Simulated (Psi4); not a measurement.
# CH5FOSi (SMILES CO[SiH2]F): r2SCAN/def2-TZVPD (density fitting, sweep point 3)

Aim: the vertical electron affinity of CH5FOSi at r2SCAN/def2-TZVPD (density fitting, sweep point 3), from 2 runs. 

The calculation is run with Psi4 1.11.

4 further runs of the same task are left out: 4 set aside as unsound or not needed. Runs told in other sessions of the task aren't counted.

## (1) The system as given

CH5FOSi: 9 atoms, total charge 0, spin state singlet. SMILES: `CO[SiH2]F`. The coordinates come from a PBE0-D4/def2-TZVP relaxation. This is one conformer, not always the lowest.

Bond lengths: C1–O2 1.412 Å, O2–Si3 1.623 Å, Si3–F4 1.598 Å, C1–H5 1.094 Å, C1–H6 1.091 Å, C1–H7 1.096 Å, Si3–H8 1.474 Å, Si3–H9 1.483 Å. Some angles: C1–O2–Si3 125.2°, O2–Si3–F4 111.1°, O2–C1–H5 110.6°, O2–C1–H6 108.3°, O2–C1–H7 111.7°, O2–Si3–H8 106.8°, O2–Si3–H9 110.6°, F4–Si3–H8 108.2°, F4–Si3–H9 105.9°, H5–C1–H6 108.8°.

## (2) A single-point energy at r2SCAN/def2-TZVPD (density fitting, sweep point 3)

job.dat reads:

```
memory 1600 MB

molecule {
  0 1
  C     -0.52950126     2.17450785    -1.30088746
  O     -1.40520035    -0.12132042    -0.26078221
  Si     0.31917474    -2.13104415     1.28482479
  F      2.27145080    -3.52471717    -0.54820955
  H      0.35829207     1.85004188    -3.13845715
  H     -2.14653990     3.42720730    -1.55524460
  H      0.83790456     3.10576489    -0.05480206
  H     -1.41389309    -4.04722644     2.32795361
  H      1.87536421    -0.82051908     3.21310133
  units au
  symmetry c1
}

set {
  puream true
  scf_type df
  dft_radial_points 35
  dft_spherical_points 110
}

e = energy('r2scan/def2-TZVPD')
```

Command:

```sh
psi4 -i job.dat -o job.out -n 1
```

job.out:

```text
[...]
  Running in c1 symmetry.
[...]
  Nuclear repulsion =  182.271974624346029
[...]
  Multiplicity = 1
[...]
  Nalpha       = 21
  Nbeta        = 21
[...]
    Number of basis functions: 205
[...]
   @DF-RKS iter   1:  -505.44788082935611   -3.12371e-01   4.26925e-03 ADIIS/DIIS
[...]
   @DF-RKS iter   9:  -505.74506563639517   -1.33373e-07   4.55034e-07 DIIS
[...]
    Orbital Energies [Eh]
    ---------------------
    Doubly Occupied:
       1A    -65.858631     2A    -24.476351     3A    -18.967119
       4A    -10.094781     5A     -5.235782     6A     -3.578822
       7A     -3.577094     8A     -3.575473     9A     -1.146987
      10A     -0.995676    11A     -0.669151    12A     -0.524182
      13A     -0.459114    14A     -0.438491    15A     -0.437337
      16A     -0.404849    17A     -0.401767    18A     -0.374420
      19A     -0.320535    20A     -0.292032    21A     -0.278641
[...]
  @DF-RKS Final Energy:  -505.74506563639517
   => Energetics <=
    Nuclear Repulsion Energy =            182.2719746243460293
    One-Electron Energy =               -1061.3798425739287268
    Two-Electron Energy =                 420.6447486839607564
    DFT Exchange-Correlation Energy =     -47.2819463707732695
    Empirical Dispersion Energy =           0.0000000000000000
    VV10 Nonlocal Energy =                  0.0000000000000000
    Total Energy =                       -505.7450656363951680
[...]
 Multipole Moments:
 ------------------------------------------------------------------------------------
     Multipole            Electronic (a.u.)      Nuclear  (a.u.)        Total (a.u.)
 ------------------------------------------------------------------------------------
 L = 1.  Multiply by 2.5417464519 to convert [e a0] to [Debye]
 Dipole X            :          1.8924395           -1.9439440           -0.0515045
 Dipole Y            :         -5.3443293            5.9446443            0.6003150
 Dipole Z            :         -0.3958515            0.5177225            0.1218710
 Magnitude           :                                                    0.6147222
[...]
```

Run time: 8.1 s. Hardware: 1 thread of Intel Xeon at 2.60GHz (Ice Lake), shared host; peak memory 0.77 GiB.

## (3) The doublet anion

calc.dat reads:

```
memory 1600 MB

molecule molecule1 {
  -1 2
  C     -0.52950126     2.17450785    -1.30088746
  O     -1.40520035    -0.12132042    -0.26078221
  Si     0.31917474    -2.13104415     1.28482479
  F      2.27145080    -3.52471717    -0.54820955
  H      0.35829207     1.85004188    -3.13845715
  H     -2.14653990     3.42720730    -1.55524460
  H      0.83790456     3.10576489    -0.05480206
  H     -1.41389309    -4.04722644     2.32795361
  H      1.87536421    -0.82051908     3.21310133
  units bohr
  symmetry c1
}

set {
  basis                def2-TZVPD
  reference            uks
  puream               true
  scf_type             df
  dft_radial_points    35
  dft_spherical_points 110
  maxiter              100
}

energy('r2scan')
```

Command:

```sh
psi4 -i calc.dat -o calc.out -n 1
```

calc.out:

```text
[...]
  Running in c1 symmetry.
[...]
  Nuclear repulsion =  182.271974624346029
[...]
  Multiplicity = 2
[...]
  Nalpha       = 22
  Nbeta        = 21
[...]
    Number of basis functions: 205
[...]
   @DF-UKS iter   1:  -505.07823897939227    5.72713e-02   5.45027e-03 DIIS/ADIIS
[...]
   @DF-UKS iter  13:  -505.70202148131540   -1.44663e-07   4.69507e-07 DIIS
[...]
   @S^2 Observed:                7.505041113E-01
[...]
    Orbital Energies [Eh]
    ---------------------
    Alpha Occupied:
       1A    -65.716137     2A    -24.338396     3A    -18.824235
       4A     -9.945000     5A     -5.093516     6A     -3.436501
       7A     -3.434719     8A     -3.433490     9A     -1.008594
      10A     -0.851673    11A     -0.523354    12A     -0.383486
      13A     -0.318082    14A     -0.295198    15A     -0.293744
      16A     -0.264535    17A     -0.261790    18A     -0.236208
      19A     -0.180715    20A     -0.149640    21A     -0.135551
      22A      0.086309
    Alpha Virtual:
      23A      0.104029    24A      0.118278    25A      0.124428
[...]
  @DF-UKS Final Energy:  -505.70202148131540
   => Energetics <=
    Nuclear Repulsion Energy =            182.2719746243460293
    One-Electron Energy =               -1067.3045332290512306
    Two-Electron Energy =                 426.6998621726869487
    DFT Exchange-Correlation Energy =     -47.3693250492971885
    Empirical Dispersion Energy =           0.0000000000000000
    VV10 Nonlocal Energy =                  0.0000000000000000
    Total Energy =                       -505.7020214813153984
  UHF NO Occupations:
  HONO-2 :   20  A 1.9999429
  HONO-1 :   21  A 1.9999240
[...]
 Multipole Moments:
 ------------------------------------------------------------------------------------
     Multipole            Electronic (a.u.)      Nuclear  (a.u.)        Total (a.u.)
 ------------------------------------------------------------------------------------
 L = 1.  Multiply by 2.5417464519 to convert [e a0] to [Debye]
 Dipole X            :          2.2681172           -1.9439440            0.3241732
 Dipole Y            :         -6.1509631            5.9446443           -0.2063188
 Dipole Z            :         -0.0035842            0.5177225            0.5141382
 Magnitude           :                                                    0.6418675
[...]
```

Wall time 17 s (1 thread of Intel Xeon at 2.60GHz (Ice Lake), shared host); peak memory 0.78 GiB.

## (4) What came out

Level: r2SCAN/def2-TZVPD (density fitting, sweep point 3).

| quantity | value |
| --- | --- |
| singlet CH5FOSi: total energy | -505.74507 Eh |
| singlet CH5FOSi: dipole moment | 1.56 D |
| singlet CH5FOSi: HOMO energy | -7.58 eV |
| singlet CH5FOSi: LUMO energy | 0.14 eV |
| singlet CH5FOSi: HOMO–LUMO gap | 7.72 eV |
| doublet anion: total energy | -505.70202 Eh |
| doublet anion: HOMO energy (highest over α and β) | 2.35 eV |
| doublet anion: LUMO energy (lowest over α and β) | 2.83 eV |
| doublet anion: ⟨S²⟩ | 0.751 |
| vertical electron affinity (to the doublet anion) | -1.171 eV |

**Reading.** The anion lies 1.17 eV (113 kJ/mol) above the neutral: the electron isn't bound at this level, and such a value depends on the basis. The HOMO (doublet anion) lies at positive energy, 2.35 eV, from the functional's self-interaction, a short basis or an electron that isn't bound; only total energies against the neutral tell.
